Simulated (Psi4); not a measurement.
# singlet BCl2O+ at 3 levels

Wanted: a comparison of 3 runs (BLYP/aug-cc-pVDZ, PBE/aug-cc-pVDZ, TPSS/aug-cc-pVDZ) of singlet BCl2O+. 

The calculation is run with Psi4 1.11.

### 1 The system as given

BCl2O+: 4 atoms, total charge +1, spin state singlet. As SMILES of the parent species, `[O]B(Cl)Cl`. The shape is that of a PBE0-D4/def2-TZVP optimisation. That shape belongs to the parent species and isn't relaxed for this state.

Bond lengths: O1–B2 1.328 Å, B2–Cl3 1.744 Å, B2–Cl4 1.744 Å. Angles: O1–B2–Cl3 117.7°, O1–B2–Cl4 117.7°, Cl3–B2–Cl4 124.6°.

### 2 A single-point energy at BLYP/aug-cc-pVDZ (run 1)

The input, calc.py:

```python
import psi4

psi4.set_memory('1600 MB')
psi4.set_num_threads(1)
psi4.core.set_output_file('bcl2o.out', False)

geom = psi4.geometry("""
1 1
O
B 1 1.327637
Cl 2 1.744041 1 117.69628
Cl 2 1.74405 1 117.69969 3 179.99788
units angstrom
symmetry c1
""")

options = {'basis': 'aug-cc-pVDZ', 'puream': True, 'e_convergence': 1e-09, 'd_convergence': 1e-08, 'scf_type': 'pk', 'dft_radial_points': 99, 'dft_spherical_points': 590}
psi4.set_options(options)

energy_value, wavefunction = psi4.energy("blyp", molecule=geom, return_wfn=True)
psi4.oeprop(wavefunction, "QUADRUPOLE", "DIPOLE", "MULLIKEN_CHARGES")
print('E =', round(energy_value, 9))
```

Command:

```bash
python calc.py
```

bcl2o.out:

```text
=> Loading Basis Set <=

    Name: AUG-CC-PVDZ
    Role: ORBITAL
    Keyword: BASIS

         ---------------------------------------------------------
                                   SCF
                              RKS Reference
                        1 Threads,   1525 MiB Core
         ---------------------------------------------------------

  ==> Geometry <==

    Molecular point group: c1
    Full point group: C1

    Geometry (in Angstrom), charge = 1, multiplicity = 1:

[... 135 lines left out ...]
   @RKS iter SAD: -1020.28125077519542   -1.02028e+03   0.00000e+00
[... 7 lines left out ...]
   @RKS iter   8: -1020.10648142824073   -8.14071e-05   1.52856e-04 ADIIS/DIIS
[... 7 lines left out ...]
   @RKS iter  16: -1020.10666374801701   -3.41061e-13   6.89721e-09 DIIS
[... 40 lines left out ...]
    Empirical Dispersion Energy =           0.0000000000000000
[... 37 lines left out ...]
 Dipole Z            :          1.0210921           -0.4738019            0.5472901
[... 9 lines left out ...]
 ------------------------------------------------------------------------------------
  Mulliken Charges: (a.u.)
   Center  Symbol    Alpha    Beta     Spin     Total
       1     O     3.98052  3.98052  0.00000  0.03897
       2     B     2.33303  2.33303  0.00000  0.33395
       3    CL     8.34322  8.34322  0.00000  0.31355
       4    CL     8.34323  8.34323  0.00000  0.31353

   Total alpha = 23.00000, Total beta = 23.00000, Total charge =  1.00000
```

On the terminal:

```text
Memory set to   1.490 GiB by Python driver.
  Threads set to 1 by Python driver.
E = -1020.106663748
```

It took 17 s on 1 thread of Intel Xeon 6975P-C (Granite Rapids), shared host; peak memory 0.79 GiB.

### 3 Energy and forces at PBE/aug-cc-pVDZ (run 2)

The input, run.py:

```python
import psi4

psi4.set_memory(1600000000)
psi4.set_num_threads(1)
psi4.core.set_output_file('psi4.out', False)

m = psi4.geometry("""
1 1
O      0.159300    -1.173100    -0.780100
B      0.021500    -0.075700    -0.045700
Cl    -1.514200     0.187800     0.737800
Cl     1.388900     1.000900     0.067700
symmetry c1
no_reorient
no_com
""")

options = {'reference': 'rks', 'puream': True, 'e_convergence': 1e-09, 'd_convergence': 1e-08, 'scf_type': 'pk', 'dft_radial_points': 99, 'dft_spherical_points': 590}
psi4.set_options(options)

result = psi4.gradient('pbe/aug-cc-pVDZ')
print('gradient / Eh bohr^-1')
print(result.np.round(6))
```

Command:

```bash
python run.py
```

psi4.out:

```text
gradient() will perform analytic gradient computation.

   => Loading Basis Set <=

    Name: AUG-CC-PVDZ
    Role: ORBITAL
    Keyword: BASIS

         ---------------------------------------------------------
                                   SCF
                              RKS Reference
                        1 Threads,   1525 MiB Core
         ---------------------------------------------------------

  ==> Geometry <==

    Molecular point group: c1
    Full point group: C1

[... 87 lines left out ...]
    Weights Tolerance      =       1.00E-15
[... 55 lines left out ...]
   @RKS iter   6: -1019.63233046681660   -6.28299e-03   5.62056e-04 DIIS/ADIIS
[... 7 lines left out ...]
   @RKS iter  14: -1019.63414632603212    1.24373e-10   6.96709e-08 DIIS
[... 40 lines left out ...]
    Two-Electron Energy =                 612.4761090212839463
[... 111 lines left out ...]
    Weights Tolerance      =       1.00E-15
[... 1 line left out ...]
  -Total Gradient:
     Atom            X                  Y                   Z
    ------   -----------------  -----------------  -----------------
       1        0.001624143556    -0.012929962552    -0.008652497678
       2       -0.000896586874     0.007098507102     0.004750451058
       3        0.007236742504     0.005042377746     0.000195354684
       4       -0.007964008195     0.000786763055     0.003705145678

	total time  =         17 seconds =       0.28 minutes
```

Standard output:

```text
Memory set to   1.490 GiB by Python driver.
  Threads set to 1 by Python driver.
gradient / Eh bohr^-1
[[ 0.001624 -0.01293  -0.008652]
 [-0.000897  0.007099  0.00475 ]
 [ 0.007237  0.005042  0.000195]
 [-0.007964  0.000787  0.003705]]
```

Wall time 36 s (1 thread of Intel Xeon 6975P-C (Granite Rapids), shared host); peak memory 0.78 GiB.

### 4 Energy and gradient at TPSS/aug-cc-pVDZ (run 3)

The input, bcl2o.in:

```
memory 1.6 GB

molecule {
  1 1
  O
  B 1 R2
  Cl 2 R3 1 A3
  Cl 2 R4 1 A4 3 D4

  R2 = 1.327637
  R3 = 1.744041
  A3 = 117.69628
  R4 = 1.74405
  A4 = 117.69969
  D4 = 179.99788
  symmetry c1
  no_reorient
  no_com
}

set {
  reference            rks
  puream               true
  e_convergence        1e-09
  d_convergence        1e-08
  scf_type             pk
  dft_radial_points    99
  dft_spherical_points 590
}

E, wfn = gradient('tpss/aug-cc-pVDZ', return_wfn=True)
oeprop(wfn, 'MAYER_INDICES', 'QUADRUPOLE', 'DIPOLE')
print_variables()
```

Command:

```bash
psi4 -n 1 bcl2o.in bcl2o.out
```

bcl2o.out:

```text
Psi4 1.11 release

  Memory set to   1.490 GiB by Python driver.

gradient() will perform analytic gradient computation.

   => Loading Basis Set <=

    Name: AUG-CC-PVDZ
    Role: ORBITAL
    Keyword: BASIS

         ---------------------------------------------------------
                                   SCF
                              RKS Reference
                        1 Threads,   1525 MiB Core
         ---------------------------------------------------------

  ==> Geometry <==

[... 90 lines left out ...]
    Weights Tolerance      =       1.00E-15
[... 57 lines left out ...]
   @RKS iter   8: -1020.17441272217604    2.06313e-05   5.66219e-05 DIIS
[... 39 lines left out ...]
  @RKS Final Energy: -1020.17444078227618
[... 26 lines left out ...]
 Dipole Z            :          0.9680761           -0.4738019            0.4942742
[... 177 lines left out ...]
  "SCF DIPOLE"                  =>      -0.000005611521 ... 0.494274231212 1 by 3
[... 3 lines left out ...]
    Psi4 run time: 0:00:44.36
```

Run time: 45 s. Hardware: 1 thread of Intel Xeon 6975P-C (Granite Rapids), shared host; peak memory 0.78 GiB.

### 5 The series

```
run             level      task   energy (Eh)  HOMO energy (eV)  LUMO energy (eV)  HOMO–LUMO gap (eV)  wall time
  1  BLYP/aug-cc-pVDZ    energy  -1020.106664            -15.11            -14.91                0.20       17 s
  2   PBE/aug-cc-pVDZ  gradient  -1019.634146            -15.24            -15.10                0.14       36 s
  3  TPSS/aug-cc-pVDZ  gradient  -1020.174441            -15.41            -15.09                0.32       45 s
```

### 6 Summary of results

| quantity | value |
| --- | --- |
| run 3: total energy | -1020.17444 Eh |
| run 3: HOMO energy | -15.41 eV |
| run 3: LUMO energy | -15.09 eV |
| run 3: HOMO–LUMO gap | 0.32 eV |
| run 3: largest force on an atom | 0.802 eV/Å |

In words: The HOMO–LUMO gap runs from 0.14 eV (PBE/aug-cc-pVDZ) to 0.32 eV (TPSS/aug-cc-pVDZ). Totals of different functionals can't be ranked against each other. All runs together took 98 s, the longest 45 s.
